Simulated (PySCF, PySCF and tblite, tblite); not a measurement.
# C7H15N: conformers and averaged spectra

Aim: find the conformers of C7H15N (`CC(C)(C)C1(N)CC1`), weigh them, and average their properties.

Computed with tblite 0.8.0 (tight binding) and PySCF 2.14.0 (DFT, with response routines of our own); each step states its level. Atoms count from 0 throughout.

## 1. The starting structure

23 atoms, charge 0, multiplicity 1; geometry from: MMFF94s geometry.

Bonds of the start (Å): C0–C1 1.53, C0–H10 1.09, C0–H8 1.10, C0–H9 1.09, C1–C2 1.54, C1–C3 1.55, C1–C4 1.56, C2–H11 1.09, C2–H12 1.11, C2–H13 1.10, C3–H14 1.10, C3–H15 1.09, C3–H16 1.10, C4–C6 1.52, C4–C7 1.51, C4–N5 1.48, C6–C7 1.51, C6–H19 1.08, C6–H20 1.08, C7–H21 1.08, C7–H22 1.08, N5–H17 1.01, N5–H18 1.02.

## 2. GFN2-xTB relaxation, conformer 1

What the job is given:

```
{"job": {"xc": "GFN2-xTB", "basis": "xTB", "kind": "relax"}, "charge": 0, "multiplicity": 1}
C     -1.055900     1.339700    -0.850700
C     -0.640000     0.245900     0.133400
C     -1.556500    -0.973200    -0.079500
C     -0.876600     0.749900     1.575000
C      0.878300    -0.070500    -0.041200
N      1.785200     1.072700     0.203400
C      1.329000    -1.031100    -1.133100
C      1.432300    -1.432300     0.317700
H     -2.129300     1.560400    -0.759900
H     -0.529400     2.279000    -0.672700
H     -0.871600     1.034200    -1.885300
H     -1.367100    -1.783800     0.625000
H     -2.621200    -0.684400     0.066600
H     -1.475100    -1.372700    -1.099300
H     -0.554900     0.004000     2.319100
H     -0.327400     1.667500     1.802900
H     -1.936100     0.953500     1.764000
H      1.718500     1.749900    -0.548300
H      2.763800     0.778100     0.224500
H      2.257800    -0.830400    -1.653600
H      0.591500    -1.527400    -1.744400
H      2.412000    -1.498300     0.761000
H      0.767800    -2.203900     0.685500
```

Started as:

```console
> OMP_NUM_THREADS=1 python ens_run.py task.json out
```

The driver reads the study from task.json and runs its stages one after another.

The log of the run:

```text
step      E/eV     max force
  0    -694.66946    0.797
  1    -694.70912    0.449
  2    -694.72714    0.403
  3    -694.74696    0.388
  4    -694.76649    0.331
  5    -694.77820    0.208
  6    -694.78502    0.244
  7    -694.78916    0.172
  8    -694.79132    0.114
  9    -694.79275    0.107
 10    -694.79422    0.106
 11    -694.79604    0.115
 12    -694.79792    0.103
 13    -694.79941    0.077
 14    -694.80058    0.072
 15    -694.80167    0.089
 16    -694.80260    0.067
 17    -694.80324    0.062
 18    -694.80365    0.047
 19    -694.80397    0.038
 20    -694.80397    0.038
 21    -694.80412    0.029
 22    -694.80433    0.029
 23    -694.80443    0.026
 24    -694.80458    0.026
 25    -694.80467    0.026
 26    -694.80479    0.024
 27    -694.80492    0.026
 28    -694.80508    0.025
 29    -694.80522    0.026
 30    -694.80536    0.023
 31    -694.80548    0.023
 32    -694.80559    0.026
 33    -694.80570    0.023
 34    -694.80582    0.024
 35    -694.80592    0.024
 36    -694.80600    0.018
 37    -694.80606    0.014
 38    -694.80611    0.016
 39    -694.80620    0.029
 40    -694.80631    0.039
 41    -694.80643    0.031
 42    -694.80651    0.014
 43    -694.80655    0.013
 44    -694.80659    0.015
 45    -694.80663    0.020
 46    -694.80668    0.016
 47    -694.80673    0.019
 48    -694.80677    0.021
 49    -694.80683    0.018
 50    -694.80688    0.017
 51    -694.80692    0.014
 52    -694.80696    0.015
 53    -694.80699    0.016
 54    -694.80704    0.014
 55    -694.80708    0.018
 56    -694.80711    0.014
 57    -694.80714    0.011
 58    -694.80716    0.009
 59    -694.80717    0.010
 60    -694.80718    0.010
 61    -694.80719    0.008
 62    -694.80721    0.009
 63    -694.80722    0.009
 64    -694.80724    0.011
 65    -694.80725    0.010
 66    -694.80726    0.007
 67    -694.80728    0.006
 68    -694.80729    0.009
 69    -694.80730    0.011
 70    -694.80731    0.009
 71    -694.80732    0.008
 72    -694.80733    0.007
 73    -694.80734    0.007
 74    -694.80735    0.007
 75    -694.80736    0.010
 76    -694.80737    0.010
 77    -694.80739    0.012
 78    -694.80742    0.014
 79    -694.80745    0.016
 80    -694.80749    0.017
 81    -694.80753    0.014
 82    -694.80756    0.014
 83    -694.80759    0.012
 84    -694.80761    0.013
 85    -694.80765    0.016
 86    -694.80770    0.015
 87    -694.80775    0.014
 88    -694.80779    0.015
 89    -694.80784    0.017
 90    -694.80790    0.018
 91    -694.80796    0.019
 92    -694.80802    0.021
 93    -694.80809    0.021
 94    -694.80816    0.018
 95    -694.80825    0.020
 96    -694.80835    0.024
 97    -694.80845    0.028
 98    -694.80853    0.025
 99    -694.80863    0.025
100    -694.80876    0.020
101    -694.80885    0.020
102    -694.80892    0.015
103    -694.80897    0.015
104    -694.80903    0.015
105    -694.80908    0.016
106    -694.80911    0.012
107    -694.80915    0.012
108    -694.80920    0.018
109    -694.80928    0.022
110    -694.80935    0.026
111    -694.80940    0.018
112    -694.80943    0.013
113    -694.80947    0.014
114    -694.80952    0.020
115    -694.80959    0.023
116    -694.80966    0.015
117    -694.80973    0.017
118    -694.80979    0.019
119    -694.80986    0.023
120    -694.80993    0.020
121    -694.80999    0.015
122    -694.81002    0.015
123    -694.81006    0.018
124    -694.81011    0.022
125    -694.81017    0.019
126    -694.81022    0.016
127    -694.81027    0.011
128    -694.81030    0.012
129    -694.81033    0.010
130    -694.81035    0.009
131    -694.81037    0.008
132    -694.81038    0.005
133    -694.81038    0.005
134    -694.81039    0.004
135    -694.81039    0.005
136    -694.81040    0.004
137    -694.81040    0.005
138    -694.81041    0.006
139    -694.81041    0.004
140    -694.81042    0.006
141    -694.81043    0.005
142    -694.81043    0.006
143    -694.81044    0.004
```

Hardware: 1 thread of AMD EPYC 7B13, shared host.

Gain 0.141 eV; displacement 0.17 Å root mean square.

**GFN2-xTB relaxation, conformer 2**

What the job is given:

```
{"job": {"xc": "GFN2-xTB", "basis": "xTB", "kind": "relax"}, "charge": 0, "multiplicity": 1}
C     -1.602900    -0.855400    -0.448800
C     -0.596900     0.125600     0.170700
C     -0.803500     0.156100     1.711400
C     -0.909400     1.541500    -0.365700
C      0.852900    -0.370600    -0.125800
N      1.251200    -1.659600     0.470500
C      1.984400     0.631700    -0.309400
C      1.458700    -0.100800    -1.497400
H     -2.635800    -0.525300    -0.265800
H     -1.472400    -0.927300    -1.527400
H     -1.521500    -1.864300    -0.036600
H     -0.750900    -0.840900     2.157400
H     -0.067100     0.793000     2.206200
H     -1.798600     0.557900     1.954500
H     -1.948300     1.823100    -0.130900
H     -0.273200     2.297600     0.112900
H     -0.790100     1.602900    -1.439600
H      0.606500    -2.408200     0.222300
H      1.259500    -1.596700     1.495700
H      2.975700     0.354800     0.059300
H      1.793900     1.698100    -0.235600
H      2.083300    -0.867800    -1.940600
H      0.899800     0.461500    -2.227300
```

The log of the run:

```text
step      E/eV     max force
  0    -694.68674    0.930
  1    -694.72282    0.524
  2    -694.74452    0.362
  3    -694.76001    0.348
  4    -694.77200    0.254
  5    -694.77975    0.200
  6    -694.78595    0.225
  7    -694.78957    0.160
  8    -694.79110    0.074
  9    -694.79184    0.053
 10    -694.79247    0.092
 11    -694.79301    0.085
 12    -694.79336    0.049
 13    -694.79357    0.032
 14    -694.79357    0.032
 15    -694.79366    0.021
 16    -694.79389    0.022
 17    -694.79395    0.021
 18    -694.79409    0.021
 19    -694.79419    0.020
 20    -694.79428    0.018
 21    -694.79434    0.016
 22    -694.79440    0.017
 23    -694.79444    0.013
 24    -694.79446    0.011
 25    -694.79448    0.009
 26    -694.79449    0.009
 27    -694.79452    0.011
 28    -694.79454    0.013
 29    -694.79456    0.010
 30    -694.79458    0.007
 31    -694.79459    0.007
 32    -694.79461    0.009
 33    -694.79463    0.011
 34    -694.79465    0.013
 35    -694.79469    0.015
 36    -694.79473    0.014
 37    -694.79477    0.015
 38    -694.79480    0.011
 39    -694.79482    0.009
 40    -694.79483    0.008
 41    -694.79485    0.011
 42    -694.79487    0.013
 43    -694.79489    0.010
 44    -694.79491    0.011
 45    -694.79493    0.010
 46    -694.79496    0.015
 47    -694.79499    0.013
 48    -694.79502    0.011
 49    -694.79505    0.011
 50    -694.79508    0.015
 51    -694.79512    0.019
 52    -694.79516    0.014
 53    -694.79517    0.006
 54    -694.79518    0.005
 55    -694.79519    0.006
 56    -694.79519    0.009
 57    -694.79521    0.009
 58    -694.79523    0.011
 59    -694.79525    0.010
 60    -694.79527    0.013
 61    -694.79529    0.016
 62    -694.79531    0.015
 63    -694.79534    0.012
 64    -694.79536    0.011
 65    -694.79538    0.015
 66    -694.79542    0.019
 67    -694.79547    0.022
 68    -694.79554    0.023
 69    -694.79561    0.018
 70    -694.79566    0.015
 71    -694.79570    0.015
 72    -694.79574    0.016
 73    -694.79578    0.018
 74    -694.79583    0.014
 75    -694.79587    0.014
 76    -694.79590    0.014
 77    -694.79593    0.014
 78    -694.79597    0.018
 79    -694.79602    0.020
 80    -694.79608    0.020
 81    -694.79615    0.024
 82    -694.79621    0.022
 83    -694.79626    0.016
 84    -694.79629    0.014
 85    -694.79631    0.008
 86    -694.79632    0.006
 87    -694.79633    0.006
 88    -694.79634    0.008
 89    -694.79635    0.011
 90    -694.79637    0.012
 91    -694.79639    0.013
 92    -694.79642    0.011
 93    -694.79644    0.011
 94    -694.79646    0.011
 95    -694.79648    0.011
 96    -694.79651    0.013
 97    -694.79653    0.012
 98    -694.79655    0.009
 99    -694.79656    0.007
100    -694.79657    0.007
101    -694.79658    0.007
102    -694.79660    0.009
103    -694.79661    0.010
104    -694.79663    0.007
105    -694.79664    0.007
106    -694.79665    0.007
107    -694.79666    0.006
108    -694.79667    0.004
109    -694.79667    0.003
```

Relaxing gained 0.110 eV and moved the atoms by 0.10 Å on average (rms).

## 3. Shieldings, conformer 1: wB97X-D/pcSseg-1 in chloroform

What the job is given:

```
{"job": {"xc": "wB97X-D", "basis": "pcSseg-1", "solvent": "chloroform", "kind": "nmr", "pop": true}, "charge": 0, "multiplicity": 1}
C     -1.047959     1.399349    -0.801606
C     -0.639505     0.242081     0.119645
C     -1.557197    -0.946094    -0.178207
C     -0.822836     0.665931     1.580791
C      0.848376    -0.076750    -0.089610
N      1.657678     1.108020     0.069406
C      1.307059    -1.137028    -1.062852
C      1.441054    -1.355103     0.419385
H     -2.121323     1.563087    -0.737910
H     -0.546244     2.317528    -0.510483
H     -0.797394     1.170449    -1.835838
H     -1.279812    -1.825286     0.396319
H     -2.578822    -0.683014     0.088162
H     -1.543337    -1.199599    -1.235371
H     -0.620210    -0.170861     2.244633
H     -0.130948     1.468738     1.818224
H     -1.839969     1.009721     1.753394
H      1.609868     1.688411    -0.761254
H      2.628357     0.858648     0.218442
H      2.210104    -0.943527    -1.626083
H      0.584646    -1.725717    -1.603673
H      2.430038    -1.316365     0.853784
H      0.803623    -2.085635     0.890781
```

The log of the run:

```text
coarse grid: 17968 points
cycle   1  E = -330.2566780335  dE =  1.298e+00  |g| = 4.007e-01  |ddm| = 4.046e+00
cycle   2  E = -330.2818283385  dE = -2.515e-02  |g| = 2.930e-01  |ddm| = 5.796e-01
cycle   3  E = -330.2998074505  dE = -1.798e-02  |g| = 3.945e-02  |ddm| = 2.187e-01
cycle   4  E = -330.3001117649  dE = -3.043e-04  |g| = 1.875e-02  |ddm| = 4.704e-02
cycle   5  E = -330.3001882876  dE = -7.652e-05  |g| = 3.476e-03  |ddm| = 1.773e-02
cycle   6  E = -330.3001914891  dE = -3.201e-06  |g| = 5.626e-04  |ddm| = 5.050e-03
final grid: 170032 points
cycle   7  E = -330.3537918476  dE = -2.810e-04  |g| = 6.289e-03  |ddm| = 6.324e-02
cycle   8  E = -330.3537982258  dE = -6.378e-06  |g| = 5.051e-03  |ddm| = 1.395e-02
cycle   9  E = -330.3538034957  dE = -5.270e-06  |g| = 6.323e-04  |ddm| = 3.863e-03
cycle  10  E = -330.3538036210  dE = -1.253e-07  |g| = 3.644e-04  |ddm| = 1.512e-03
cycle  11  E = -330.3538036543  dE = -3.330e-08  |g| = 5.948e-05  |ddm| = 4.221e-04
cycle  12  E = -330.3538036564  dE = -2.031e-09  |g| = 1.626e-05  |ddm| = 1.896e-04
cycle  13  E = -330.3538036565  dE = -1.670e-10  |g| = 5.833e-06  |ddm| = 5.392e-05
converged SCF energy = -330.3538036565

GIAO shielding tensors (ppm)
atom      isotropic    diamagn.    paramagn.     s11        s22        s33       span
  0 C      158.885     248.448     -89.563    142.467    148.079    186.108     43.641
  1 C      151.653     240.181     -88.528    144.779    148.598    161.581     16.802
  2 C      160.694     248.799     -88.105    145.996    147.614    188.473     42.477
  3 C      158.767     247.439     -88.672    139.877    149.366    187.059     47.182
  4 C      143.741     246.422    -102.682    113.770    127.905    189.548     75.778
  5 N      213.884     316.368    -102.484    170.801    222.476    248.376     77.575
  6 C      172.840     253.766     -80.926    140.292    173.899    204.329     64.037
  7 C      174.633     253.819     -79.186    146.897    173.515    203.488     56.591
  8 H       30.983      31.545      -0.562     26.904     28.453     37.591     10.687
  9 H       30.376      32.155      -1.780     26.038     29.102     35.987      9.949
 10 H       30.846      32.142      -1.296     26.592     28.880     37.067     10.475
 11 H       31.345      32.632      -1.287     26.131     30.788     37.115     10.984
 12 H       31.108      31.694      -0.585     26.943     28.512     37.870     10.927
 13 H       31.170      32.478      -1.309     26.821     29.414     37.273     10.452
 14 H       30.993      31.833      -0.840     26.515     29.322     37.142     10.626
 15 H       29.484      31.260      -1.776     24.530     29.244     34.678     10.148
 16 H       31.185      31.489      -0.303     26.922     28.778     37.856     10.933
 17 H       30.583      33.212      -2.629     22.837     29.008     39.904     17.067
 18 H       31.400      33.188      -1.788     23.428     29.175     41.596     18.168
 19 H       31.622      32.482      -0.861     25.871     28.104     40.890     15.018
 20 H       31.073      33.235      -2.162     24.327     30.145     38.747     14.419
 21 H       31.478      32.685      -1.207     25.827     27.983     40.625     14.798
 22 H       31.170      33.128      -1.958     24.735     29.896     38.878     14.143
```

Run time: 48 s. Hardware: 1 thread of AMD EPYC 7B13, shared host; peak memory 1.2 GiB.

This run: HOMO -8.33 eV, LUMO 3.34 eV; dipole 1.43 D.

(Continued in part 2 of 2.)
